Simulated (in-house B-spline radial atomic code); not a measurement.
**Rg¹⁰²⁺: excited configurations in jj coupling**

Aim: the energies of several excited configurations of Rg¹⁰²⁺ above a reference configuration, each from its own self-consistent run.

Method: Dirac-Hartree-Fock, average of configuration, Fermi nucleus, basis-set limit. Code: in-house B-spline radial atomic code version 1.

## Step 1: The atom as given

| Quantity | Value |
| --- | --- |
| element | roentgenium (Z = 111) |
| charge | +102 |
| electrons | 9 |
| configuration | 1s2 2s2 2p-2 2p+3 |
| Hamiltonian | Dirac-Coulomb |
| nucleus | Fermi, rms radius 6.052 fm |

In configurations, a minus sign after the shell means j = l − 1/2 and a plus sign j = l + 1/2; the count of electrons follows.

The configuration is taken from the isoelectronic series, and need not be the lowest at this charge.

Settings, as recorded:

```ini
Z = 111
electrons = 9.0
configuration = 1s2 2s2 2p-2 2p+3
hamiltonian = dirac
method = hf
spin_polarised = False
nucleus = fermi
rms_radius = 6.0522139476378785
mass_number = 282
atomic_mass = 282.169343
speed_of_light = 137.035999084
```

The reference is known from an earlier run: -27391.135338 hartree in all. Up to eight levels, counted from the top:

```tsv
orbital	occupation	energy (eV)	<r> (bohr)
1s1/2	2	-200845.7	0.009979
2s1/2	2	-50261.9	0.04039
2p1/2	2	-49489.6	0.03139
2p3/2	3	-38802.0	0.04400
```

## Step 2: Configuration 1s2 2s2 2p-1 2p+3 3s1

The settings differ from step 1 so:

```diff
@@ -2,3 +2,3 @@
 electrons = 9.0
-configuration = 1s2 2s2 2p-2 2p+3
+configuration = 1s2 2s2 2p-1 2p+3 3s1
 hamiltonian = dirac
```

The program writes no log. Results of the run, from its result record (rounded, main fields):

```text
{
  "status": "converged",
  "iterations": 6,
  "energy [hartree]": {"total": -26327.9391514, "kinetic": 41406.5008871, "nuclear": -68625.1704024, "coulomb": 1073.73043387, "exact_exchange": -183.00006998},
  "breit [hartree]": {"gaunt": 47.63049, "retardation": -3.508459, "frequency_dependence": -1.448464},
  "qed [hartree]": {"uehling": -27.29435, "wichmann_kroll": 1.703713},
  "recoil [hartree]": 0.03884427,
  "orbitals [hartree, bohr; first row names the columns]": [
    ["name", "occ", "eps", "<r>"],
    ["1s1/2", 2.0, -7407.8694, 0.009969],
    ["2s1/2", 2.0, -1859.0756, 0.040247],
    ["2p1/2", 1.0, -1835.8701, 0.031215],
    ["2p3/2", 3.0, -1437.3933, 0.043786],
    ["3s1/2", 1.0, -755.26871, 0.10051]
  ],
  "sum_r [bohr^k]": {"-1": 619.0135, "1": 0.3635143, "2": 0.02426464},
  "energy_minus_base [hartree]": 1063.19619
}
```

It took 0.18 s on 1 thread, shared host.

energy_minus_base is the energy less that of the reference run.

## Step 3: Configuration 1s2 2s1 2p-1 2p+4 6s1

The settings differ from step 2 so:

```diff
@@ -2,3 +2,3 @@
 electrons = 9.0
-configuration = 1s2 2s2 2p-1 2p+3 3s1
+configuration = 1s2 2s1 2p-1 2p+4 6s1
 hamiltonian = dirac
```

Main fields:

```text
{
  "status": "converged",
  "iterations": 13,
  "energy [hartree]": {"total": -25319.0739441, "kinetic": 38624.3241023, "nuclear": -64752.7229567, "coulomb": 979.78678936, "exact_exchange": -170.461879081},
  "breit [hartree]": {"gaunt": 46.0019, "retardation": -3.557506, "frequency_dependence": -2.077808},
  "qed [hartree]": {"uehling": -24.64191, "wichmann_kroll": 1.551848},
  "recoil [hartree]": 0.03521282,
  "orbitals [hartree, bohr; first row names the columns]": [
    ["name", "occ", "eps", "<r>"],
    ["1s1/2", 2.0, -7422.6189, 0.0099708],
    ["2s1/2", 1.0, -1867.0591, 0.040825],
    ["2p1/2", 1.0, -1845.3632, 0.031159],
    ["2p3/2", 4.0, -1444.985, 0.043735],
    ["6s1/2", 1.0, -172.14901, 0.45558]
  ],
  "sum_r [bohr^k]": {"-1": 584.0447, "1": 0.7224481, "2": 0.2463913},
  "energy_minus_base [hartree]": 2072.06139
}
```

It took 0.36 s on 1 thread, shared host.

## Step 4: 1s2 2s1 2p-1 2p+4 4s1

The settings differ from step 3 so:

```diff
@@ -2,3 +2,3 @@
 electrons = 9.0
-configuration = 1s2 2s1 2p-1 2p+4 6s1
+configuration = 1s2 2s1 2p-1 2p+4 4s1
 hamiltonian = dirac
```

Main fields:

```text
{
  "status": "converged",
  "iterations": 13,
  "energy [hartree]": {"total": -25553.2365472, "kinetic": 38994.2043801, "nuclear": -65387.5055875, "coulomb": 1011.19268877, "exact_exchange": -171.128028538},
  "breit [hartree]": {"gaunt": 46.31318, "retardation": -3.600946, "frequency_dependence": -2.071105},
  "qed [hartree]": {"uehling": -24.81294, "wichmann_kroll": 1.561539},
  "recoil [hartree]": 0.0356355,
  "orbitals [hartree, bohr; first row names the columns]": [
    ["name", "occ", "eps", "<r>"],
    ["1s1/2", 2.0, -7418.2152, 0.0099713],
    ["2s1/2", 1.0, -1842.6109, 0.041147],
    ["2p1/2", 1.0, -1841.4875, 0.031167],
    ["2p3/2", 4.0, -1441.3485, 0.043747],
    ["4s1/2", 1.0, -427.24899, 0.18897]
  ],
  "sum_r [bohr^k]": {"-1": 589.7688, "1": 0.4562133, "2": 0.05387741},
  "energy_minus_base [hartree]": 1837.89879
}
```

Run time: 0.34 s. Hardware: 1 thread, shared host.

## Step 5: 1s2 2s1 2p-1 2p+4 5s1

The settings differ from step 4 so:

```diff
@@ -2,3 +2,3 @@
 electrons = 9.0
-configuration = 1s2 2s1 2p-1 2p+4 4s1
+configuration = 1s2 2s1 2p-1 2p+4 5s1
 hamiltonian = dirac
```

Main fields:

```text
{
  "status": "converged",
  "iterations": 13,
  "energy [hartree]": {"total": -25399.3148713, "kinetic": 38745.7239641, "nuclear": -64965.2577984, "coulomb": 990.874730718, "exact_exchange": -170.655767625},
  "breit [hartree]": {"gaunt": 46.09312, "retardation": -3.570338, "frequency_dependence": -2.075727},
  "qed [hartree]": {"uehling": -24.69274, "wichmann_kroll": 1.554723},
  "recoil [hartree]": 0.03536113,
  "orbitals [hartree, bohr; first row names the columns]": [
    ["name", "occ", "eps", "<r>"],
    ["1s1/2", 2.0, -7421.0934, 0.009971],
    ["2s1/2", 1.0, -1861.4423, 0.04099],
    ["2p1/2", 1.0, -1843.9931, 0.031162],
    ["2p3/2", 4.0, -1443.6848, 0.043738],
    ["5s1/2", 1.0, -256.73446, 0.30771]
  ],
  "sum_r [bohr^k]": {"-1": 585.961, "1": 0.574753, "2": 0.1201399},
  "energy_minus_base [hartree]": 1991.82047
}
```

Wall time 0.35 s (1 thread, shared host).

## Step 6: Run with 1s2 2s1 2p-2 2p+3 4d+1

The settings differ from step 5 so:

```diff
@@ -2,3 +2,3 @@
 electrons = 9.0
-configuration = 1s2 2s1 2p-1 2p+4 5s1
+configuration = 1s2 2s1 2p-2 2p+3 4d+1
 hamiltonian = dirac
```

Main fields:

```text
{
  "status": "converged",
  "iterations": 7,
  "energy [hartree]": {"total": -25884.4646095, "kinetic": 40547.1661098, "nuclear": -67315.1686903, "coulomb": 1063.35977266, "exact_exchange": -179.821801684},
  "breit [hartree]": {"gaunt": 50.10266, "retardation": -3.549737, "frequency_dependence": -1.423691},
  "qed [hartree]": {"uehling": -25.15916, "wichmann_kroll": 1.592214},
  "recoil [hartree]": 0.03222729,
  "orbitals [hartree, bohr; first row names the columns]": [
    ["name", "occ", "eps", "<r>"],
    ["1s1/2", 2.0, -7405.3794, 0.009978],
    ["2s1/2", 1.0, -1863.1738, 0.040254],
    ["2p1/2", 2.0, -1835.1824, 0.031253],
    ["2p3/2", 3.0, -1438.7817, 0.043825],
    ["4d5/2", 1.0, -340.28411, 0.19654]
  ],
  "sum_r [bohr^k]": {"-1": 607.1402, "1": 0.4507345, "2": 0.0562376},
  "energy_minus_base [hartree]": 1506.67073
}
```

Run time: 0.27 s. Hardware: 1 thread, shared host.

Radial density 4πr²n(r) and radial functions P(r) = rR(r):

```tsv
r (bohr)	4πr²n	2s1/2	2p3/2	4d5/2
0.000874	52.49	1.9424	0.0334	0.0001
0.00124	74.32	2.2667	0.0621	0.0002
0.00176	101.3	2.5728	0.1146	0.0007
0.00251	131.8	2.8044	0.2105	0.0018
0.00356	159.7	2.8601	0.3767	0.0048
0.00505	177.1	2.6104	0.6584	0.0125
0.00718	175.7	1.8897	1.1165	0.0318
0.0102	155.8	0.5772	1.8024	0.0785
0.0145	134.0	-1.2881	2.7205	0.1848
0.0206	130.9	-3.3106	3.7271	0.4054
0.0292	137.9	-4.7032	4.4539	0.7996
0.0415	115.4	-4.6761	4.3988	1.3564
0.0590	58.69	-3.1865	3.3059	1.7765
0.0838	14.41	-1.3511	1.6896	1.3542
0.119	1.133	-0.3013	0.4994	-0.3987
0.169	5.404	-0.0274	0.0677	-2.3199
0.240	5.143	-0.0007	0.0030	-2.2626
0.341	0.6607	0.0000	0.0000	-0.8103
0.484	0.007859	0.0000	0.0000	-0.0883
0.688	3.619e-06	0.0000	0.0000	-0.0019
```

Clear maxima of the radial density (full grid of the record): 0.0060, 0.029, 0.20 bohr.

## Step 7: Run with 1s2 2s2 2p-1 2p+4

The settings differ from step 6 so:

```diff
@@ -2,3 +2,3 @@
 electrons = 9.0
-configuration = 1s2 2s1 2p-2 2p+3 4d+1
+configuration = 1s2 2s2 2p-1 2p+4
 hamiltonian = dirac
```

Main fields:

```text
{
  "status": "converged",
  "iterations": 7,
  "energy [hartree]": {"total": -27001.2946848, "kinetic": 41721.1247666, "nuclear": -69692.4248694, "coulomb": 1178.15622579, "exact_exchange": -208.15080786},
  "breit [hartree]": {"gaunt": 50.48949, "retardation": -3.96696, "frequency_dependence": -2.00659},
  "qed [hartree]": {"uehling": -26.68463, "wichmann_kroll": 1.670021},
  "recoil [hartree]": 0.03834791,
  "orbitals [hartree, bohr; first row names the columns]": [
    ["name", "occ", "eps", "<r>"],
    ["1s1/2", 2.0, -7394.6106, 0.0099713],
    ["2s1/2", 2.0, -1850.9576, 0.040333],
    ["2p1/2", 1.0, -1825.279, 0.031296],
    ["2p3/2", 4.0, -1428.7185, 0.043921]
  ],
  "sum_r [bohr^k]": {"-1": 628.609, "1": 0.3075887, "2": 0.01496724},
  "energy_minus_base [hartree]": 389.840653
}
```

Wall time 0.16 s (1 thread, shared host).

## Step 8: All configurations in order

| net move | configuration | energy above the reference (eV) | largest <r> (bohr) |
| --- | --- | --- | --- |
| 2p1/2 → 2p3/2 | 1s2 2s2 2p-1 2p+4 | 10608.1 | 0.0439 |
| 2p1/2 → 3s | 1s2 2s2 2p-1 2p+3 3s1 | 28931.0 | 0.101 |
| 2s → 4d5/2 | 1s2 2s1 2p-2 2p+3 4d+1 | 40998.6 | 0.197 |
| 2p1/2, 2s → 2p3/2, 4s | 1s2 2s1 2p-1 2p+4 4s1 | 50011.8 | 0.189 |
| 2p1/2, 2s → 2p3/2, 5s | 1s2 2s1 2p-1 2p+4 5s1 | 54200.2 | 0.308 |
| 2p1/2, 2s → 2p3/2, 6s | 1s2 2s1 2p-1 2p+4 6s1 | 56383.7 | 0.456 |

What this shows: The energies run from 10608.1 eV (2p1/2 → 2p3/2) to 56383.7 eV (2p1/2, 2s → 2p3/2, 6s). Koopmans' estimate of the ionisation threshold is 38802.0 eV; 4 configurations exceed it by over 2 % and could autoionise. Two partly filled shells share a symmetry and can mix in the average, which may lower the energy, for: 2p1/2, 2s → 2p3/2, 4s; 2p1/2, 2s → 2p3/2, 5s; 2p1/2, 2s → 2p3/2, 6s. These are averages over configurations, without correlation, not spectroscopic levels.
